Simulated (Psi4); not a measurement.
# InCl2O (SMILES [O][In]([Cl])[Cl]) at UB3LYP/def2-SVPD (core potential)

What is the vertical doublet–quartet gap of InCl2O at UB3LYP/def2-SVPD (core potential)? 

The calculation is run with Psi4 1.11.

6 further runs of the same task are left out: 4 that didn't finish, 2 set aside as unsound or not needed.

## (1) The molecule

InCl2O has 4 atoms, charge 0, and is taken as a doublet. SMILES: `[O][In]([Cl])[Cl]`. The shape is that of a PBE0-D4/def2-TZVP optimisation.

Bond lengths: O1–In2 1.989 Å, In2–Cl3 2.293 Å, In2–Cl4 2.293 Å. Angles: O1–In2–Cl3 119.2°, O1–In2–Cl4 119.2°, Cl3–In2–Cl4 121.6°.

## (2) Energy and gradient at UB3LYP/def2-SVPD (core potential)

The input, input.inp:

```
memory 2200 MB

molecule m {
  0 2
  O
  In 1 1.989397
  Cl 2 2.293486 1 119.18722
  Cl 2 2.293431 1 119.19248 3 -179.99447
  units angstrom
  symmetry c1
}

set {
  reference            uks
  puream               true
  e_convergence        1e-09
  d_convergence        1e-08
  scf_type             pk
  dft_radial_points    99
  dft_spherical_points 590
  maxiter              100
}

e, wfn = gradient("b3lyp/def2-SVPD", return_wfn=True)
oeprop(wfn, "LOWDIN_CHARGES", "WIBERG_LOWDIN_INDICES", "QUADRUPOLE", title="B3LYP")
print_variables()
```

Started as:

```sh
psi4 input.inp input.out -n 1
```

input.out:

```text
[...]
    !!!  WARNING: ECP capability is in beta. Please check occupations closely.  !!!
[...]
  Running in c1 symmetry.
[...]
  Nuclear repulsion =  286.555128827774297
[...]
  Multiplicity = 2
[...]
  Nalpha       = 32
  Nbeta        = 31
[...]
    Number of basis functions: 109
[...]
   @UKS iter   1: -1184.77442885544383   -4.07439e-01   9.97790e-03 DIIS/ADIIS
[...]
   @UKS iter  19: -1185.53987172551842   -7.73070e-12   5.62994e-09 DIIS
[...]
   @S^2 Observed:                7.558968249E-01
[...]
    Orbital Energies [Eh]
    ---------------------
    Alpha Occupied:
       1A   -101.532093     2A   -101.532077     3A    -19.224220
       4A     -9.483699     5A     -9.483685     6A     -7.250585
       7A     -7.250569     8A     -7.244262     9A     -7.244253
      10A     -7.243665    11A     -7.243654    12A     -4.752870
      13A     -3.159832    14A     -3.155193    15A     -3.152651
      16A     -0.982558    17A     -0.876158    18A     -0.874740
      19A     -0.845168    20A     -0.842848    21A     -0.828617
      22A     -0.805259    23A     -0.798333    24A     -0.473487
      25A     -0.435098    26A     -0.393466    27A     -0.385926
      28A     -0.371011    29A     -0.352106    30A     -0.347345
      31A     -0.346141    32A     -0.343625
[...]
  @UKS Final Energy: -1185.53987172551842
   => Energetics <=
    Nuclear Repulsion Energy =            286.5551288277742970
    One-Electron Energy =               -2279.3568666121100250
    Two-Electron Energy =                 873.3257714693679645
    DFT Exchange-Correlation Energy =     -66.0639054105506034
    Empirical Dispersion Energy =           0.0000000000000000
    VV10 Nonlocal Energy =                  0.0000000000000000
    Total Energy =                      -1185.5398717255184238
[...]
  -Total Gradient:
     Atom            X                  Y                   Z
    ------   -----------------  -----------------  -----------------
       1       -0.000000981107    -0.000000567237     0.016263039257
       2        0.000001262199     0.000014313739     0.000702905392
       3       -0.000000916217     0.015278731352    -0.008463968394
       4        0.000000677847    -0.015292460593    -0.008472901555
[...]
 Multipole Moments:
 ------------------------------------------------------------------------------------
     Multipole            Electronic (a.u.)      Nuclear  (a.u.)        Total (a.u.)
 ------------------------------------------------------------------------------------
 L = 1.  Multiply by 2.5417464519 to convert [e a0] to [Debye]
 Dipole X            :          0.0023083           -0.0022022            0.0001061
 Dipole Y            :          0.0018834           -0.0017176            0.0001659
 Dipole Z            :        -14.1423687           14.2815692            0.1392005
 Magnitude           :                                                    0.1392006
 L = 2.  Multiply by 1.3450342976 to convert [e a0^2] to [Debye ang]
 Quadrupole XX       :        -37.7654602            0.0000017          -37.7654585
 Quadrupole XY       :          0.0237239           -0.0234878            0.0002360
[...]
```

Run time: 51 s. Hardware: 1 thread of Intel Xeon Platinum 8259CL at 2.50GHz (Skylake/Cascade Lake), shared host; peak memory 0.76 GiB.

## (3) The quartet at the same level

The input, job.dat:

```
memory 2200 mb

molecule {
  0 4
  O
  In 1 r2
  Cl 2 r3 1 a3
  Cl 2 r4 1 a4 3 d4

  r2 = 1.989397
  r3 = 2.293486
  a3 = 119.18722
  r4 = 2.293431
  a4 = 119.19248
  d4 = -179.99447
  symmetry c1
}

set {
  basis def2-SVPD
  reference uks
  puream true
  e_convergence 1e-09
  d_convergence 1e-08
  scf_type pk
  dft_radial_points 99
  dft_spherical_points 590
  maxiter 100
}

energy_value, wavefunction = gradient('b3lyp', return_wfn=True)
```

Started as:

```sh
psi4 job.dat job.out -n 1
```

job.out, shortened:

```text
[...]
    !!!  WARNING: ECP capability is in beta. Please check occupations closely.  !!!
[...]
  Running in c1 symmetry.
[...]
  Nuclear repulsion =  286.555128827774297
[...]
  Multiplicity = 4
[...]
  Nalpha       = 33
  Nbeta        = 30
[...]
    Number of basis functions: 109
[...]
   @UKS iter   1: -1184.34468741177648    2.23020e-02   1.10049e-02 DIIS/ADIIS
[...]
   @UKS iter  45: -1185.37620230412131    5.72982e-11   4.83463e-09 DIIS
[...]
   @S^2 Observed:                3.763412635E+00
[...]
  @UKS Final Energy: -1185.37620230412131
   => Energetics <=
    Nuclear Repulsion Energy =            286.5551288277742970
    One-Electron Energy =               -2279.5808220603476002
    Two-Electron Energy =                 873.6998549681534314
    DFT Exchange-Correlation Energy =     -66.0503640397014635
    Empirical Dispersion Energy =           0.0000000000000000
    VV10 Nonlocal Energy =                  0.0000000000000000
    Total Energy =                      -1185.3762023041213070
[...]
 Multipole Moments:
 ------------------------------------------------------------------------------------
     Multipole            Electronic (a.u.)      Nuclear  (a.u.)        Total (a.u.)
 ------------------------------------------------------------------------------------
 L = 1.  Multiply by 2.5417464519 to convert [e a0] to [Debye]
 Dipole X            :          0.0021654           -0.0022022           -0.0000368
 Dipole Y            :          0.0016684           -0.0017176           -0.0000492
 Dipole Z            :        -15.1194336           14.2815692           -0.8378644
 Magnitude           :                                                    0.8378644
[...]
  -Total Gradient:
     Atom            X                  Y                   Z
    ------   -----------------  -----------------  -----------------
       1        0.000002623408    -0.000000048086     0.094714472669
       2       -0.000012228948     0.000008218456    -0.037556783402
       3        0.000002254907     0.053296922611    -0.028558478309
       4        0.000007395905    -0.053305075753    -0.028569315976
[...]
```

Run time: 92 s. Hardware: 1 thread of Intel Xeon Platinum 8259CL at 2.50GHz (Skylake/Cascade Lake), shared host; peak memory 0.76 GiB.

## (4) Results

At UB3LYP/def2-SVPD (core potential):

| quantity | value |
| --- | --- |
| doublet: total energy | -1185.53987 Eh |
| doublet: dipole moment | 0.35 D |
| doublet: HOMO energy (highest over α and β) | -9.04 eV |
| doublet: LUMO energy (lowest over α and β) | -5.28 eV |
| doublet: ⟨S²⟩ | 0.756 |
| doublet: largest force on an atom | 0.899 eV/Å |
| quartet: total energy | -1185.37620 Eh |
| quartet: dipole moment | 2.13 D |
| quartet: HOMO energy (highest over α and β) | -4.80 eV |
| quartet: ⟨S²⟩ | 3.763 |
| quartet: largest force on an atom | 4.870 eV/Å |
| vertical energy of the quartet above the doublet | 4.454 eV |

What this shows: At this shape the quartet lies 4.45 eV (103 kcal/mol) above the doublet. The largest force (doublet) is 0.90 eV/Å: the shape isn't a stationary point for this species at this level.
